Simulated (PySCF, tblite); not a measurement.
# C₅H₉GeN: geometry, infrared bands and NMR shifts

Aim: predict the infrared bands and NMR shifts of C₅H₉GeN (`C=C1C[N]([GeH3])C1=C`).

Programs: tblite 0.8.0 and PySCF 2.14.0, with density-fitted response routines of our own. Each step states its level of theory. These are calculated values for one molecule in the gas phase, unless marked as measured. Atoms are numbered from 0 throughout.

### 1 Starting geometry

16 atoms, charge 0, multiplicity 1; geometry from: force field or distance geometry start.

Bonds of the start (Å): C0–C1 1.31, C1–C2 1.44, C2–N3 1.41, N3–Ge4 1.87, N3–C5 1.47, C5–C6 1.32, C5–C1 1.51, C0–H7 1.09, C0–H8 1.09, C2–H9 1.11, C2–H10 1.12, Ge4–H11 1.56, Ge4–H12 1.55, Ge4–H13 1.56, C6–H14 1.08, C6–H15 1.09.

### 2 Relaxing the molecule with GFN2-xTB

Job settings and geometry (Å):

```
{"job": {"kind": "relax", "xc": "GFN2-xTB", "basis": "xTB"}, "charge": 0, "multiplicity": 1}
C     -1.987700     1.860400     0.113900
C     -0.948700     1.066100     0.019000
C      0.465200     1.180500    -0.244000
N      0.759200    -0.189600    -0.124500
Ge     2.281900    -1.263800    -0.246000
C     -0.661100    -0.407500     0.172400
C     -1.395100    -1.468100     0.453000
H     -1.878000     2.931100    -0.046200
H     -2.965200     1.452800     0.351800
H      0.978500     1.784700     0.529800
H      0.644500     1.538200    -1.285100
H      2.068600    -2.319400    -1.368100
H      2.524500    -1.979500     1.107400
H      3.507500    -0.372700    -0.603200
H     -0.942300    -2.441700     0.507300
H     -2.459400    -1.362400     0.651000
```

Command:

```console
OMP_NUM_THREADS=1 python probes_run.py task.json out
```

This one command runs all jobs of the session in turn.

Standard output:

```text
step      E/eV     max force
  0    -545.68074    4.143
  1    -545.96773    0.942
  2    -546.02537    0.709
  3    -546.09915    0.892
  4    -546.14641    0.605
  5    -546.17278    0.317
  6    -546.18594    0.266
  7    -546.19303    0.245
  8    -546.19945    0.229
  9    -546.20685    0.225
 10    -546.21319    0.148
 11    -546.21643    0.145
 12    -546.21992    0.163
 13    -546.22326    0.152
 14    -546.22579    0.109
 15    -546.22716    0.086
 16    -546.22795    0.073
 17    -546.22849    0.057
 18    -546.22888    0.063
 19    -546.22926    0.065
 20    -546.22973    0.068
 21    -546.23023    0.060
 22    -546.23061    0.053
 23    -546.23089    0.039
 24    -546.23119    0.041
 25    -546.23158    0.056
 26    -546.23198    0.068
 27    -546.23226    0.057
 28    -546.23246    0.039
 29    -546.23268    0.053
 30    -546.23304    0.063
 31    -546.23352    0.055
 32    -546.23404    0.049
 33    -546.23449    0.053
 34    -546.23489    0.048
 35    -546.23526    0.055
 36    -546.23557    0.042
 37    -546.23581    0.034
 38    -546.23598    0.036
 39    -546.23609    0.024
 40    -546.23615    0.016
 41    -546.23619    0.012
 42    -546.23621    0.013
 43    -546.23624    0.012
 44    -546.23626    0.009
```

Step by step: (not every step is listed)

| step | energy from step 0 (eV) | largest force (eV/Å) |
| --- | --- | --- |
| 0 | 0.0000 | 4.1425 |
| 1 | -0.2870 | 0.9419 |
| 2 | -0.3446 | 0.7090 |
| 3 | -0.4184 | 0.8925 |
| 4 | -0.4657 | 0.6052 |
| 5 | -0.4920 | 0.3168 |
| 6 | -0.5052 | 0.2662 |
| 7 | -0.5123 | 0.2448 |
| 8 | -0.5187 | 0.2294 |
| 11 | -0.5357 | 0.1448 |
| 14 | -0.5450 | 0.1087 |
| 17 | -0.5477 | 0.0567 |
| 20 | -0.5490 | 0.0683 |
| 23 | -0.5502 | 0.0388 |
| 26 | -0.5512 | 0.0677 |
| 29 | -0.5519 | 0.0529 |
| 32 | -0.5533 | 0.0491 |
| 35 | -0.5545 | 0.0550 |
| 38 | -0.5552 | 0.0361 |
| 39 | -0.5553 | 0.0237 |
| 40 | -0.5554 | 0.0162 |
| 41 | -0.5554 | 0.0115 |
| 42 | -0.5555 | 0.0130 |
| 43 | -0.5555 | 0.0119 |
| 44 | -0.5555 | 0.0095 |

Close pairs (by a distance rule), those that changed most:

| bond | before (Å) | after (Å) | change (Å) |
| --- | --- | --- | --- |
| N3–C5 | 1.467 | 1.396 | -0.071 |
| C1–C2 | 1.443 | 1.509 | +0.066 |
| N3–Ge4 | 1.867 | 1.802 | -0.065 |
| C2–N3 | 1.406 | 1.471 | +0.065 |
| Ge4–H13 | 1.557 | 1.492 | -0.065 |
| Ge4–H11 | 1.555 | 1.501 | -0.055 |
| Ge4–H12 | 1.550 | 1.501 | -0.049 |
| C1–C5 | 1.509 | 1.466 | -0.043 |

The next job starts from the end point, and lists it.

### 3 Infrared spectrum with GFN2-xTB

Job settings and geometry (Å):

```
{"job": {"kind": "ir", "xc": "GFN2-xTB", "basis": "xTB"}, "charge": 0, "multiplicity": 1}
C     -1.985236     1.821143     0.119887
C     -0.920001     1.047117     0.027348
C      0.540577     1.274661    -0.275661
N      0.731750    -0.175192    -0.113910
Ge     2.145624    -1.287262    -0.222013
C     -0.620405    -0.381220     0.165617
C     -1.295878    -1.491620     0.441931
H     -1.922839     2.885142    -0.036846
H     -2.954406     1.416619     0.355443
H      1.079552     1.881433     0.456459
H      0.756055     1.644681    -1.281362
H      1.916112    -2.315624    -1.290378
H      2.359469    -1.985175     1.089133
H      3.306710    -0.412699    -0.559501
H     -0.792687    -2.444291     0.477324
H     -2.351996    -1.468768     0.635118
```

Standard output:

```text
mode    cm-1     km/mol
  1     -27.7      2.80
  2      59.0      0.62
  3     118.3      0.38
  4     143.7      5.87
  5     233.8      1.66
  6     283.4      0.01
  7     342.7     20.12
  8     424.4      2.41
  9     531.4     71.03
 10     537.1     40.06
 11     571.5     87.57
 12     657.9      0.15
 13     726.8      4.77
 14     730.3      6.67
 15     763.3    411.49
 16     786.8      0.15
 17     805.9    178.44
 18     830.3     10.34
 19     849.0    130.55
 20     883.5     25.70
 21     926.6      0.02
 22     979.2      0.74
 23     998.8     38.86
 24    1077.5      3.13
 25    1119.4     67.75
 26    1148.0     22.95
 27    1216.7     12.06
 28    1277.5    159.48
 29    1378.3     12.71
 30    1405.3      0.49
 31    1462.2      2.33
 32    1722.0    140.59
 33    1767.7     42.17
 34    1957.4    136.95
 35    2001.9    497.17
 36    2077.9    380.75
 37    2923.7     44.85
 38    2948.0     45.08
 39    3085.8     30.92
 40    3100.3     16.23
 41    3129.3     24.27
 42    3149.9     27.28
```

Which atoms move in the most intense modes:

| cm⁻¹ | km/mol | atoms |
| --- | --- | --- |
| 763 | 411.5 | H13 41 %, H11 28 %, H12 28 % |
| 806 | 178.4 | H13 52 %, H11 17 %, H12 17 % |
| 849 | 130.6 | H12 45 %, H11 45 % |
| 1278 | 159.5 | C5 39 %, N3 28 % |
| 1722 | 140.6 | C5 55 %, C6 30 % |
| 1957 | 136.9 | H12 44 %, H11 42 %, H13 13 % |
| 2002 | 497.2 | H11 50 %, H12 48 % |
| 2078 | 380.8 | H13 85 % |

### 4 NMR shieldings: PBE0/pcSseg-1

The job, as its differences from that of step 3:

```diff
@@ -1,2 +1,2 @@
-{"job": {"kind": "ir", "xc": "GFN2-xTB", "basis": "xTB"}, "charge": 0, "multiplicity": 1}
+{"job": {"kind": "nmr", "xc": "PBE0", "basis": "pcSseg-1"}, "charge": 0, "multiplicity": 1}
 C     -1.985236     1.821143     0.119887
```

With the program's defaults for keys left out, this is: GIAO PBE0/pcSseg-1 NMR shielding, non-relativistic, gas phase.

Standard output:

```text
coarse grid: 60688 points
cycle   1  E = -2326.7299196985  dE =  4.065e-01  |g| = 9.192e-01  |ddm| = 3.950e+00
cycle   2  E = -2326.7086811927  dE =  2.124e-02  |g| = 9.266e-01  |ddm| = 1.042e+00
cycle   3  E = -2326.8064194563  dE = -9.774e-02  |g| = 9.731e-02  |ddm| = 6.365e-01
cycle   4  E = -2326.8072275103  dE = -8.081e-04  |g| = 7.121e-02  |ddm| = 1.443e-01
cycle   5  E = -2326.8085155519  dE = -1.288e-03  |g| = 1.143e-02  |ddm| = 6.831e-02
cycle   6  E = -2326.8085392583  dE = -2.371e-05  |g| = 4.139e-03  |ddm| = 1.142e-02
cycle   7  E = -2326.8085430854  dE = -3.827e-06  |g| = 8.604e-04  |ddm| = 4.435e-03
final grid: 128424 points
cycle   8  E = -2326.8085613639  dE =  1.100e-07  |g| = 1.198e-03  |ddm| = 3.265e-03
cycle   9  E = -2326.8085607710  dE =  5.929e-07  |g| = 1.957e-03  |ddm| = 2.833e-03
cycle  10  E = -2326.8085617047  dE = -9.337e-07  |g| = 2.433e-04  |ddm| = 1.764e-03
cycle  11  E = -2326.8085617162  dE = -1.148e-08  |g| = 4.256e-05  |ddm| = 1.893e-04
cycle  12  E = -2326.8085617167  dE = -4.711e-10  |g| = 1.432e-05  |ddm| = 5.788e-05
converged SCF energy = -2326.8085617167

GIAO shielding tensors (ppm)
atom      isotropic    diamagn.    paramagn.     s11        s22        s33       span
  0 C       78.315     254.391    -176.076    -23.126     85.286    172.784    195.910
  1 C       35.703     266.105    -230.403    -69.218     41.115    135.211    204.429
  2 C      127.108     245.559    -118.450    105.162    115.852    160.311     55.149
  3 N      194.309     332.866    -138.557    128.735    187.599    266.594    137.859
  4 Ge    1509.778    2756.230   -1246.452   1393.845   1469.668   1665.822    271.977
  5 C       24.232     251.014    -226.782    -79.571     49.681    102.585    182.155
  6 C      110.639     256.409    -145.770     30.651    130.190    171.076    140.425
  7 H       26.653      29.760      -3.107     23.998     25.462     30.498      6.501
  8 H       26.160      30.898      -4.738     23.680     24.824     29.976      6.296
  9 H       27.486      30.323      -2.837     23.660     26.608     32.190      8.530
 10 H       27.483      30.317      -2.834     23.659     26.601     32.189      8.531
 11 H       27.123      29.024      -1.902     20.350     22.406     38.612     18.262
 12 H       27.123      29.021      -1.898     20.349     22.404     38.617     18.268
 13 H       27.608      28.953      -1.345     20.835     23.532     38.457     17.622
 14 H       27.891      31.980      -4.090     25.082     25.936     32.653      7.571
 15 H       27.481      31.353      -3.872     25.203     26.189     31.050      5.847
```

Wall time 60 s (1 thread of Arm Neoverse N1, shared host); peak memory 0.82 GiB.

Shifts follow as δ = σ(reference) − σ, with reference shieldings (ppm) from runs at the same level and on the same kind of geometry: 1H TMS 31.72, 13C TMS 186.9, 15N NH3 267.7, 73Ge GeMe4 1331. The references are single molecules in the gas phase, so shifts against H2O, NH3, PH3, H3PO4 or CFCl3 are not on the usual liquid scales and can be off by tens of ppm. Atoms listed in one row are averaged.

| atoms | environment | σ (ppm) | δ (ppm) |
| --- | --- | --- | --- |
| C5 | alkene carbon bearing nitrogen | 24.2 | 162.7 |
| C1 | fully substituted alkene carbon | 35.7 | 151.2 |
| C0 | terminal =CH2 carbon | 78.3 | 108.6 |
| C6 | β carbon of an enol-ether or enamine type C=C | 110.6 | 76.3 |
| C2 | allylic sp3 CH2 bonded to N | 127.1 | 59.8 |
| H8 | hydrogen on a terminal =CH2 carbon | 26.16 | 5.56 |
| H7 | hydrogen on a terminal =CH2 carbon | 26.65 | 5.06 |
| H11, H12, H13 | hydrogen on a germanium bonded to N | 27.28 | 4.43 |
| H15 | hydrogen on a β carbon of an enol-ether or enamine type C=C | 27.48 | 4.24 |
| H9, H10 | hydrogen on an allylic sp3 CH2 bonded to N | 27.48 | 4.23 |
| H14 | hydrogen on a β carbon of an enol-ether or enamine type C=C | 27.89 | 3.83 |
| N3 | enamine nitrogen | 194.3 | 73.4 |
| Ge4 | germanium bonded to N, 3 H | 1510 | -179 |

The run also stored atomic charges by several schemes (e):

| atoms | Mulliken | IAO | Hirshfeld | ESP fit |
| --- | --- | --- | --- | --- |
| C0 | -0.05 | -0.33 | -0.10 | -0.61 |
| C1 | -0.56 | 0.01 | 0.00 | 0.21 |
| C2 | 0.23 | -0.15 | -0.02 | -0.13 |
| N3 | -0.95 | -0.45 | -0.16 | -0.18 |
| Ge4 | 0.48 | 0.62 | 0.36 | 0.33 |
| C5 | 0.30 | 0.12 | 0.03 | 0.13 |
| C6 | -0.11 | -0.44 | -0.17 | -0.72 |

Mayer bond orders: C0–C1 2.02, C1–C2 1.01, C2–N3 0.91, N3–Ge4 0.78, N3–C5 0.89, C5–C6 1.90, C5–C1 0.88.

Ring of atoms C1, C2, N3, C5: NICS(0) 1.4, NICS(1) -1.0, NICS(1)zz 1.4 ppm (means of both faces).

### 5 Outcome

| quantity | value |
| --- | --- |
| strongest single infrared mode (GFN2-xTB) | 2002 cm⁻¹, 497 km/mol |
| zero-point energy (GFN2-xTB) | 73.1 kcal/mol |
| 13C shifts against TMS (PBE0/pcSseg-1) | 162.7, 151.2, 108.6, 76.3, 59.8 ppm |
| 1H shifts against TMS (PBE0/pcSseg-1, means over atoms taken as alike) | 5.56, 5.06, 4.43, 4.24, 4.23, 3.83 ppm |
| 15N shifts against NH3 (PBE0/pcSseg-1) | 73.4 ppm |
| 73Ge shifts against GeMe4 (PBE0/pcSseg-1) | -179 ppm |

In words: Relaxing lowered the energy by 0.556 eV in 44 steps; the close pair that moved most is N3–C5, from 1.467 to 1.396 Å. The lowest mode is imaginary (28i cm⁻¹), so the xTB geometry is not a minimum. The strongest single mode, at 2002 cm⁻¹, moves mainly H11 and H12. GFN2-xTB is a fitted tight-binding method: band positions and strengths are rough. Its intensities can rank the bands wrongly. At PBE0/pcSseg-1: The widest tensor belongs to Ge4: span 272 ppm, with a paramagnetic part of -1246 ppm. Spin-orbit coupling is left out, which matters for shieldings and couplings at and beside the heavy atoms.
